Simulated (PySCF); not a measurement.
**Ge2H5ClO (SMILES [Cl][GeH2][O][GeH3]) at 6 levels**

Aim: a comparison of 6 runs (HF/STO-3G, HF/def2-SVP, PBE/6-31G, PBE0/def2-SVP, B3LYP/6-311G**, BP86/def2-TZVP) of Ge2H5ClO. 

The results are computed with PySCF 2.14.0.

## (1) The molecule

Ge2H5ClO has 9 atoms, charge 0, and is taken as a singlet. As SMILES, `[Cl][GeH2][O][GeH3]`. Geometry: a GFN2-xTB relaxation, a rough one for these elements and not checked as a minimum. This is one conformer, not always the lowest.

Bond lengths: Cl1–Ge2 2.079 Å, Ge2–O3 1.735 Å, O3–Ge4 1.742 Å, Ge2–H5 1.504 Å, Ge2–H6 1.509 Å, Ge4–H7 1.500 Å, Ge4–H8 1.495 Å, Ge4–H9 1.500 Å. Some angles: Cl1–Ge2–O3 108.6°, Ge2–O3–Ge4 147.7°, Cl1–Ge2–H5 111.6°, Cl1–Ge2–H6 110.4°, O3–Ge2–H5 102.8°, O3–Ge2–H6 108.7°, O3–Ge4–H7 107.6°, O3–Ge4–H8 102.5°, O3–Ge4–H9 108.6°, H5–Ge2–H6 114.3°.

## (2) Energy and gradient at HF/STO-3G (run 1)

input.py

```python
import pyscf.grad
from pyscf import gto, scf

mol = gto.M(
    atom='''
Cl    -4.927347     1.889140    -0.197609
Ge    -1.179359     2.865618     0.457389
O      0.737938     0.414530    -0.574552
Ge     1.461722    -2.794300    -0.447355
H     -0.361297     5.037443    -1.183706
H     -0.728263     3.266486     3.245151
H      2.422364    -3.355795     2.160562
H      3.457764    -3.048072    -2.429243
H     -0.883523    -4.275071    -1.030657
''',
    charge=0,
    basis='sto-3g',
    verbose=4,
    max_memory=1860,
    unit='bohr',
)

mf = scf.RHF(mol)
mf.conv_tol = 1e-10
mf.kernel()
if not mf.converged:
    mf = mf.newton().run(mf.mo_coeff, mf.mo_occ)

e_tot = mf.e_tot
print('E(%s) = %.9f' % ('HF', e_tot))
grad = mf.Gradients().kernel()
dip = mf.dip_moment()
pop, q = mf.mulliken_pop()
```

Started as:

```console
OMP_NUM_THREADS=1 python input.py
```

Output:

```text
PySCF version 2.14.0

[... 61 lines left out ...]
converged SCF energy = -4634.95027131615
[... 12 lines left out ...]
Dipole moment(X, Y, Z, Debye):  2.23125, -0.07416,  0.93808
[... 65 lines left out ...]
charge of    8H =     -0.13586
```

Wall time 4.8 s (1 thread of Arm Neoverse V1, shared host); peak memory 0.12 GiB.

## (3) Energy and forces at HF/def2-SVP (run 2)

input.py, as its differences from that of step 2:

```diff
@@ -1,5 +1,4 @@
-import pyscf.grad
 from pyscf import gto, scf
 
-mol = gto.M(
+system = gto.M(
     atom='''
@@ -15,10 +14,10 @@
 ''',
-    charge=0,
-    basis='sto-3g',
     verbose=4,
+    unit='bohr',
     max_memory=1860,
-    unit='bohr',
+    spin=0,
+    basis='def2-svp',
 )
 
-mf = scf.RHF(mol)
+mf = scf.RHF(system)
 mf.conv_tol = 1e-10
@@ -28,5 +27,5 @@
 
-e_tot = mf.e_tot
-print('E(%s) = %.9f' % ('HF', e_tot))
-grad = mf.Gradients().kernel()
+etot = mf.e_tot
+print('E(%s) = %.9f' % ('HF', etot))
+grad = mf.nuc_grad_method().kernel()
 dip = mf.dip_moment()
```

Started as:

```console
OMP_NUM_THREADS=1 python input.py
```

Output:

```text
PySCF version 2.14.0

[... 65 lines left out ...]
converged SCF energy = -4687.35071788649
[... 12 lines left out ...]
Dipole moment(X, Y, Z, Debye):  0.95588, -0.24398,  0.80581
[... 131 lines left out ...]
charge of    8H =     -0.15171
```

It took 19 s on 1 thread of Arm Neoverse V1, shared host; peak memory 0.32 GiB.

Runs 3 to 5 aren't shown in full; the table further down has their settings and results.

## (4) Energy and forces at BP86/def2-TZVP (run 6)

job.py

```python
from pyscf import gto, dft

mol = gto.M(
    atom='''
Cl      -2.607440       0.999690      -0.104570
Ge      -0.624090       1.516420       0.242040
O        0.390500       0.219360      -0.304040
Ge       0.773510      -1.478680      -0.236730
H       -0.191190       2.665700      -0.626390
H       -0.385380       1.728550       1.717260
H        1.281860      -1.775810       1.143320
H        1.829770      -1.612970      -1.285500
H       -0.467540      -2.262270      -0.545400
''',
    basis='def2-tzvp',
    verbose=4,
    max_memory=1860,
)

mf = dft.RKS(mol, xc='bp86')
mf.grids.level = 5
mf.conv_tol = 1e-10
mf.kernel()
if not mf.converged:
    mf = mf.newton().run(mf.mo_coeff, mf.mo_occ)

etot = mf.e_tot
print(f'total energy: {etot:.8f} hartree')
grad = mf.nuc_grad_method().kernel()
mf.analyze()
```

Started as:

```console
OMP_NUM_THREADS=1 python job.py
```

Output:

```text
PySCF version 2.14.0

[... 108 lines left out ...]
MO #2   energy= -397.191512874887  occ= 2
[... 23 lines left out ...]
MO #26  energy= -1.13430519745479  occ= 2
[... 23 lines left out ...]
MO #50  energy= 0.00410826564711091 occ= 0
[... 23 lines left out ...]
MO #74  energy= 0.393958989502765  occ= 0
[... 23 lines left out ...]
MO #98  energy= 0.941455531714271  occ= 0
[... 23 lines left out ...]
MO #122 energy= 1.72957344674643   occ= 0
[... 23 lines left out ...]
MO #146 energy= 2.29080125019545   occ= 0
[... 23 lines left out ...]
MO #170 energy= 4.17461533373927   occ= 0
[... 23 lines left out ...]
MO #194 energy= 43.422439788953    occ= 0
[... 206 lines left out ...]
Dipole moment(X, Y, Z, Debye):  0.98219, -0.16787,  0.55445
```

It took 3.5 min on 1 thread of Arm Neoverse V1, shared host; peak memory 2.9 GiB.

## (5) Overview of the runs

```csv
run,level,integration grid,energy (Eh),dipole moment (D),HOMO energy (eV),LUMO energy (eV),wall time
1,HF/STO-3G,–,-4634.950271,2.42,-8.53,9.53,4.8 s
2,HF/def2-SVP,–,-4687.350718,1.27,-11.83,3.58,19 s
3,PBE/6-31G,5,-4690.787358,1.87,-6.65,-0.90,53 s
4,PBE0/def2-SVP,5,-4691.011138,1.17,-8.27,0.26,71 s
5,B3LYP/6-311G**,5,-4692.562973,1.40,-8.12,-0.39,1.8 min
6,BP86/def2-TZVP,5,-4693.124677,1.14,-7.03,-1.00,3.5 min
```

## (6) What came out

| quantity | value |
| --- | --- |
| run 6: total energy | -4693.12468 Eh |
| run 6: dipole moment | 1.14 D |
| run 6: HOMO energy | -7.03 eV |
| run 6: LUMO energy | -1.00 eV |
| run 6: HOMO–LUMO gap | 6.03 eV |
| run 6: largest force on an atom | 1.786 eV/Å |

What this shows: The dipole moment (its size) runs from 1.14 D (BP86/def2-TZVP) to 2.42 D (HF/STO-3G). The two ends differ in method and basis. The HOMO–LUMO gap runs from 5.75 eV (PBE/6-31G) to 18.05 eV (HF/STO-3G). Totals of different functionals can't be ranked against each other. In run 1 the basis is minimal, so the values are rough. All runs together took 7.8 min, the longest 3.5 min.
